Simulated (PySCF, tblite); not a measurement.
# C₇H₁₀B₂: geometry, infrared bands and NMR shifts

Aim: predict the infrared bands and NMR shifts of C₇H₁₀B₂ (`C/C=C\B1C=CBC=C1`).

The runs use tblite 0.8.0 and PySCF 2.14.0, with density-fitted response routines of our own; the level of theory stands in each step. All values are computed, except where a source is named. Atoms count from 0, in the outputs and in this text.

## (1) Starting geometry

19 atoms, charge 0, multiplicity 1; geometry from: force field or distance geometry start.

Bonds of the start (Å): C0–C1 1.49, C1–C2 1.34, C2–B3 1.55, B3–C4 1.55, C4–C5 1.33, C5–B6 1.57, B6–C7 1.56, C7–C8 1.33, C8–B3 1.58, C0–H9 1.08, C0–H10 1.12, C0–H11 1.11, C1–H12 1.09, C2–H13 1.09, C4–H14 1.10, C5–H15 1.10, B6–H16 1.20, C7–H17 1.07, C8–H18 1.09.

## (2) Geometry optimisation with GFN2-xTB

Job settings and geometry (Å):

```
{"job": {"kind": "relax", "xc": "GFN2-xTB", "basis": "xTB"}, "charge": 0, "multiplicity": 1}
C     -2.521700     0.558300     0.670700
C     -2.441200    -0.343800    -0.514900
C     -1.274400    -0.774300    -1.008300
B      0.104700    -0.354600    -0.440200
C      0.606200     1.107700    -0.401400
C      1.827200     1.419300     0.012500
B      2.838300     0.322100     0.511400
C      2.321200    -1.152100     0.489300
C      1.098700    -1.472500     0.063800
H     -1.618500     0.511200     1.263600
H     -3.442100     0.267300     1.242900
H     -2.747800     1.573300     0.284300
H     -3.371200    -0.682700    -0.964100
H     -1.296600    -1.436600    -1.877900
H     -0.015700     1.947400    -0.732000
H      2.153900     2.471800     0.031000
H      4.021200     0.511400     0.474500
H      2.962600    -1.947200     0.816100
H      0.785500    -2.516700     0.071200
```

Launch:

```
$ OMP_NUM_THREADS=1 python probes_run.py task.json out
```

This one command runs all jobs of the session in turn.

Standard output:

```text
step      E/eV     max force
  0    -610.14812    1.830
  1    -610.25036    1.183
  2    -610.30000    0.687
  3    -610.33530    0.381
  4    -610.34668    0.214
  5    -610.35150    0.167
  6    -610.35492    0.149
  7    -610.35876    0.152
  8    -610.36231    0.137
  9    -610.36508    0.120
 10    -610.36729    0.099
 11    -610.36929    0.104
 12    -610.37117    0.109
 13    -610.37270    0.082
 14    -610.37376    0.072
 15    -610.37466    0.069
 16    -610.37571    0.088
 17    -610.37694    0.108
 18    -610.37826    0.099
 19    -610.37962    0.125
 20    -610.38112    0.129
 21    -610.38276    0.107
 22    -610.38430    0.086
 23    -610.38548    0.076
 24    -610.38660    0.086
 25    -610.38809    0.110
 26    -610.39012    0.145
 27    -610.39238    0.154
 28    -610.39427    0.121
 29    -610.39556    0.077
 30    -610.39651    0.070
 31    -610.39746    0.071
 32    -610.39835    0.062
 33    -610.39912    0.061
 34    -610.39983    0.059
 35    -610.40055    0.071
 36    -610.40133    0.073
 37    -610.40222    0.065
 38    -610.40324    0.074
 39    -610.40443    0.076
 40    -610.40572    0.100
 41    -610.40751    0.097
 42    -610.40996    0.113
 43    -610.41299    0.144
 44    -610.41485    0.107
 45    -610.41611    0.114
 46    -610.41750    0.096
 47    -610.41865    0.069
 48    -610.42046    0.054
 49    -610.42111    0.045
 50    -610.42166    0.047
 51    -610.42207    0.047
 52    -610.42247    0.038
 53    -610.42272    0.028
 54    -610.42290    0.030
 55    -610.42308    0.034
 56    -610.42328    0.038
 57    -610.42348    0.035
 58    -610.42366    0.033
 59    -610.42384    0.038
 60    -610.42406    0.034
 61    -610.42430    0.037
 62    -610.42450    0.032
 63    -610.42468    0.027
 64    -610.42484    0.029
 65    -610.42500    0.024
 66    -610.42512    0.022
 67    -610.42522    0.021
 68    -610.42533    0.027
 69    -610.42550    0.031
 70    -610.42572    0.029
 71    -610.42595    0.038
 72    -610.42616    0.035
 73    -610.42638    0.044
 74    -610.42667    0.052
 75    -610.42703    0.049
 76    -610.42742    0.041
 77    -610.42784    0.046
 78    -610.42832    0.061
 79    -610.42887    0.066
 80    -610.42946    0.053
 81    -610.43008    0.057
 82    -610.43073    0.065
 83    -610.43138    0.059
 84    -610.43191    0.054
 85    -610.43221    0.052
 86    -610.43260    0.041
 87    -610.43293    0.036
 88    -610.43338    0.032
 89    -610.43362    0.026
 90    -610.43383    0.046
 91    -610.43395    0.025
 92    -610.43408    0.029
 93    -610.43424    0.026
 94    -610.43442    0.030
 95    -610.43459    0.032
 96    -610.43478    0.030
 97    -610.43497    0.032
 98    -610.43520    0.034
 99    -610.43546    0.037
100    -610.43575    0.030
101    -610.43602    0.030
102    -610.43625    0.037
103    -610.43641    0.029
104    -610.43659    0.026
105    -610.43676    0.024
106    -610.43690    0.026
107    -610.43700    0.025
108    -610.43714    0.024
109    -610.43735    0.037
110    -610.43758    0.031
111    -610.43775    0.027
112    -610.43785    0.025
113    -610.43793    0.024
114    -610.43801    0.021
115    -610.43808    0.018
116    -610.43814    0.015
117    -610.43817    0.010
```

The steps of the relaxation: (not every step is listed)

| step | energy from step 0 (eV) | largest force (eV/Å) |
| --- | --- | --- |
| 0 | 0.0000 | 1.8298 |
| 1 | -0.1022 | 1.1835 |
| 2 | -0.1519 | 0.6872 |
| 3 | -0.1872 | 0.3808 |
| 4 | -0.1986 | 0.2136 |
| 5 | -0.2034 | 0.1673 |
| 6 | -0.2068 | 0.1491 |
| 7 | -0.2106 | 0.1523 |
| 8 | -0.2142 | 0.1367 |
| 18 | -0.2301 | 0.0991 |
| 28 | -0.2462 | 0.1208 |
| 38 | -0.2551 | 0.0736 |
| 48 | -0.2723 | 0.0536 |
| 58 | -0.2755 | 0.0326 |
| 68 | -0.2772 | 0.0275 |
| 78 | -0.2802 | 0.0606 |
| 88 | -0.2853 | 0.0323 |
| 98 | -0.2871 | 0.0335 |
| 108 | -0.2890 | 0.0242 |
| 112 | -0.2897 | 0.0246 |
| 113 | -0.2898 | 0.0245 |
| 114 | -0.2899 | 0.0213 |
| 115 | -0.2900 | 0.0181 |
| 116 | -0.2900 | 0.0153 |
| 117 | -0.2901 | 0.0096 |

Close pairs (by a distance rule), those that changed most:

| bond | before (Å) | after (Å) | change (Å) |
| --- | --- | --- | --- |
| C0–H10 | 1.122 | 1.090 | -0.032 |
| B6–H16 | 1.199 | 1.173 | -0.025 |
| B3–C8 | 1.579 | 1.557 | -0.021 |
| C5–B6 | 1.573 | 1.552 | -0.021 |
| C4–C5 | 1.326 | 1.347 | +0.020 |
| C0–H11 | 1.109 | 1.091 | -0.019 |
| C7–H17 | 1.073 | 1.087 | +0.015 |
| C5–H15 | 1.102 | 1.088 | -0.015 |

The next job starts from the end point, and lists it.

## (3) Infrared spectrum with GFN2-xTB

Job settings and geometry (Å):

```
{"job": {"kind": "ir", "xc": "GFN2-xTB", "basis": "xTB"}, "charge": 0, "multiplicity": 1}
C     -2.505245     0.807242     0.567242
C     -2.421799    -0.356643    -0.358084
C     -1.294936    -0.906675    -0.819130
B      0.170119    -0.450693    -0.612116
C      0.602721     1.042384    -0.511198
C      1.719261     1.366350     0.168724
B      2.698046     0.273595     0.676426
C      2.377294    -1.203991     0.321260
C      1.265318    -1.529746    -0.365079
H     -1.517072     1.172448     0.831694
H     -3.028475     0.519143     1.479520
H     -3.080498     1.610109     0.104287
H     -3.384979    -0.781588    -0.625242
H     -1.418532    -1.806803    -1.416893
H     -0.015745     1.834695    -0.924309
H      1.959756     2.418763     0.300356
H      3.694577     0.564325     1.223397
H      3.076976    -1.994195     0.583135
H      1.093408    -2.569469    -0.631453
```

Standard output:

```text
mode    cm-1     km/mol
  1      42.0      0.15
  2      53.3      1.21
  3      84.1      0.64
  4     125.8      0.76
  5     172.6      0.87
  6     228.6      2.27
  7     271.5      5.61
  8     343.9      4.08
  9     377.6      0.71
 10     445.6      0.81
 11     466.2      9.40
 12     558.5      9.37
 13     637.5      1.80
 14     650.5      3.47
 15     680.6      6.23
 16     732.9     14.17
 17     804.8     52.87
 18     824.9    152.23
 19     859.9     44.56
 20     921.3      0.17
 21     955.4     45.07
 22     969.1     30.31
 23     980.5      0.70
 24     996.1      0.96
 25    1029.5      6.08
 26    1059.8      9.04
 27    1088.1     60.10
 28    1120.5     65.50
 29    1152.1      7.70
 30    1200.2      7.80
 31    1238.8     73.17
 32    1257.8     30.66
 33    1341.3      0.31
 34    1351.0      1.71
 35    1360.3     44.14
 36    1397.7      7.58
 37    1468.9     23.86
 38    1477.8      9.60
 39    1563.4     51.46
 40    1599.1      6.25
 41    1652.7    145.22
 42    2617.1    239.02
 43    2982.0     14.15
 44    2984.1    106.66
 45    2987.5     19.39
 46    2990.6     18.70
 47    3002.3    219.89
 48    3003.8     55.61
 49    3004.9     23.80
 50    3011.9     89.19
 51    3056.5     35.21
```

Which atoms move in the most intense modes:

| cm⁻¹ | km/mol | atoms |
| --- | --- | --- |
| 825 | 152.2 | B6 16 %, H16 13 %, H14 11 %, H15 11 % |
| 1120 | 65.5 | B3 28 %, H18 20 % |
| 1239 | 73.2 | B6 21 %, H15 13 %, H17 12 % |
| 1653 | 145.2 | C1 51 %, C2 42 % |
| 2617 | 239.0 | H16 92 % |
| 2984 | 106.7 | H15 44 %, H14 23 %, H17 13 %, H18 12 % |
| 3002 | 219.9 | H18 39 %, H17 28 %, H14 14 % |
| 3012 | 89.2 | H12 64 %, H13 17 % |

## (4) Shielding tensors: PBE0/pcSseg-1

Same as in step 3 but for these lines:

```diff
@@ -1,2 +1,2 @@
-{"job": {"kind": "ir", "xc": "GFN2-xTB", "basis": "xTB"}, "charge": 0, "multiplicity": 1}
+{"job": {"kind": "nmr", "xc": "PBE0", "basis": "pcSseg-1"}, "charge": 0, "multiplicity": 1}
 C     -2.505245     0.807242     0.567242
```

With the program's defaults for keys left out, this is: GIAO PBE0/pcSseg-1 NMR shielding, non-relativistic, gas phase.

Standard output:

```text
coarse grid: 15976 points
cycle   1  E = -321.8433967448  dE =  1.090e+00  |g| = 4.646e-01  |ddm| = 3.917e+00
cycle   2  E = -321.8408384742  dE =  2.558e-03  |g| = 4.913e-01  |ddm| = 9.326e-01
cycle   3  E = -321.9053497268  dE = -6.451e-02  |g| = 7.775e-02  |ddm| = 5.327e-01
cycle   4  E = -321.9064349801  dE = -1.085e-03  |g| = 4.632e-02  |ddm| = 9.723e-02
cycle   5  E = -321.9069827231  dE = -5.477e-04  |g| = 1.046e-02  |ddm| = 4.330e-02
cycle   6  E = -321.9070054991  dE = -2.278e-05  |g| = 4.572e-03  |ddm| = 1.143e-02
cycle   7  E = -321.9070115319  dE = -6.033e-06  |g| = 8.298e-04  |ddm| = 4.745e-03
final grid: 154592 points
cycle   8  E = -321.9569380008  dE = -4.522e-05  |g| = 8.879e-03  |ddm| = 3.707e-02
cycle   9  E = -321.9569347757  dE =  3.225e-06  |g| = 9.630e-03  |ddm| = 1.713e-02
cycle  10  E = -321.9569591348  dE = -2.436e-05  |g| = 1.306e-03  |ddm| = 9.275e-03
cycle  11  E = -321.9569595837  dE = -4.489e-07  |g| = 4.020e-04  |ddm| = 1.380e-03
cycle  12  E = -321.9569596245  dE = -4.083e-08  |g| = 1.130e-04  |ddm| = 3.881e-04
cycle  13  E = -321.9569596273  dE = -2.796e-09  |g| = 5.196e-05  |ddm| = 1.361e-04
cycle  14  E = -321.9569596280  dE = -7.099e-10  |g| = 1.013e-05  |ddm| = 4.991e-05
converged SCF energy = -321.9569596280

GIAO shielding tensors (ppm)
atom      isotropic    diamagn.    paramagn.     s11        s22        s33       span
  0 C      158.734     251.748     -93.014    143.748    152.129    180.324     36.576
  1 C       22.157     255.526    -233.369    -99.736      8.184    158.022    257.758
  2 C       42.628     259.582    -216.955    -67.138     43.971    151.050    218.189
  3 B       43.959     190.658    -146.699      1.750      9.189    120.938    119.189
  4 C       11.385     258.506    -247.122   -124.301     -8.868    167.323    291.624
  5 C       25.863     254.817    -228.954    -95.317      1.030    171.876    267.192
  6 B       41.915     190.698    -148.783     -6.406      7.334    124.818    131.224
  7 C       26.359     255.289    -228.930    -95.359      1.965    172.471    267.829
  8 C       11.444     258.746    -247.303   -124.279     -9.465    168.076    292.355
  9 H       29.375      33.550      -4.175     24.954     29.092     34.079      9.125
 10 H       29.657      29.444       0.212     26.540     27.541     34.889      8.350
 11 H       29.703      29.153       0.551     26.794     27.236     35.081      8.287
 12 H       24.585      29.606      -5.021     22.403     23.669     27.683      5.280
 13 H       25.122      31.330      -6.208     22.495     24.887     27.983      5.488
 14 H       23.727      33.270      -9.543     17.071     24.931     29.179     12.108
 15 H       24.130      30.468      -6.338     19.824     24.678     27.887      8.063
 16 H       25.415      29.354      -3.939     21.675     27.035     27.534      5.859
 17 H       24.167      29.382      -5.215     20.225     24.767     27.510      7.285
 18 H       23.913      31.514      -7.601     18.120     25.315     28.306     10.186
```

Wall time 1.7 min (1 thread of Intel Xeon at 2.50GHz, shared host); peak memory 0.91 GiB.

The references, computed at this level on geometries of the same kind, shield at (ppm): ¹H TMS 31.72, ¹³C TMS 186.9, ¹¹B BF3·OEt2 100.1. Their shielding less the atom's gives the shift. The references are single molecules in the gas phase. Atoms listed in one row are averaged.

| atoms | environment | σ (ppm) | δ (ppm) | δ scaled to CDCl3 |
| --- | --- | --- | --- | --- |
| C4, C8 | alkene CH | 11.4 | 175.5 | 169.4 |
| C1 | alkene CH | 22.2 | 164.8 | 158.9 |
| C5, C7 | alkene CH | 26.1 | 160.8 | 155.0 |
| C2 | alkene CH | 42.6 | 144.3 | 138.9 |
| C0 | allylic methyl carbon | 158.7 | 28.2 | 25.6 |
| H14, H18 | hydrogen on an alkene CH | 23.82 | 7.90 | 7.55 |
| H15, H17 | hydrogen on an alkene CH | 24.15 | 7.57 | 7.24 |
| H12 | hydrogen on an alkene CH | 24.59 | 7.13 | 6.83 |
| H13 | hydrogen on an alkene CH | 25.12 | 6.60 | 6.32 |
| H16 | hydrogen on a boron bonded to 2 C, in a 6-membered ring | 25.41 | 6.30 | – |
| H9, H10, H11 | hydrogen on an allylic methyl carbon | 29.58 | 2.14 | 2.12 |
| B6 | boron bonded to 2 C, H, in a 6-membered ring | 41.9 | 58.2 | – |
| B3 | boron bonded to 3 C, in a 6-membered ring | 44.0 | 56.1 | – |

The scaled column applies a straight-line fit of computed shieldings to shifts measured in CDCl3 (root-mean-square error 0.16 ppm for H, 1.9 ppm for C).

Charges from the same density, by scheme (e):

| atoms | Mulliken | IAO | Hirshfeld | ESP fit |
| --- | --- | --- | --- | --- |
| C0 | -0.25 | -0.43 | -0.11 | -0.43 |
| C1 | -0.19 | -0.07 | 0.00 | 0.22 |
| C2 | -0.35 | -0.29 | -0.13 | -0.72 |
| B3 | 0.61 | 0.23 | 0.16 | 0.76 |
| C4, C8 | -0.29 | -0.21 | -0.09 | -0.43 |
| C5, C7 | -0.33 | -0.24 | -0.10 | -0.16 |
| B6 | 0.39 | 0.12 | 0.15 | 0.30 |

Mayer bond orders: C0–C1 1.07, C1–C2 1.88, C2–B3 1.00, B3–C4 0.96, C4–C5 1.83, C5–B6 1.00, B6–C7 0.99, C7–C8 1.83, C8–B3 0.95.

Ring of atoms B3, C4, C5, B6, C7, C8: NICS(0) 10.5, NICS(1) 3.4, NICS(1)zz 15.3 ppm.

## (5) Summary of results

| quantity | value |
| --- | --- |
| strongest single infrared mode (GFN2-xTB) | 2617 cm⁻¹, 239 km/mol |
| zero-point energy (GFN2-xTB) | 93.2 kcal/mol |
| ¹³C shifts against TMS (PBE0/pcSseg-1) | 175.5, 164.8, 160.8, 144.3, 28.2 ppm |
| ¹H shifts against TMS (PBE0/pcSseg-1) | 7.90, 7.57, 7.13, 6.60, 6.30, 2.14 ppm |
| ¹¹B shifts against BF3·OEt2 (PBE0/pcSseg-1) | 58.2, 56.1 ppm |

The optimisation took 117 steps and gained 0.290 eV; among the bonded pairs, C0–H10 changed most, from 1.122 to 1.090 Å. No mode is imaginary among the 51: a minimum at this level. The strongest single mode, at 2617 cm⁻¹, moves mainly H16. Unscaled tight-binding wavenumbers are off by several per cent, some by more. Its intensities can rank the bands wrongly. At PBE0/pcSseg-1: The largest span, 292 ppm, is at C4, C8, where the paramagnetic term is -247 ppm.
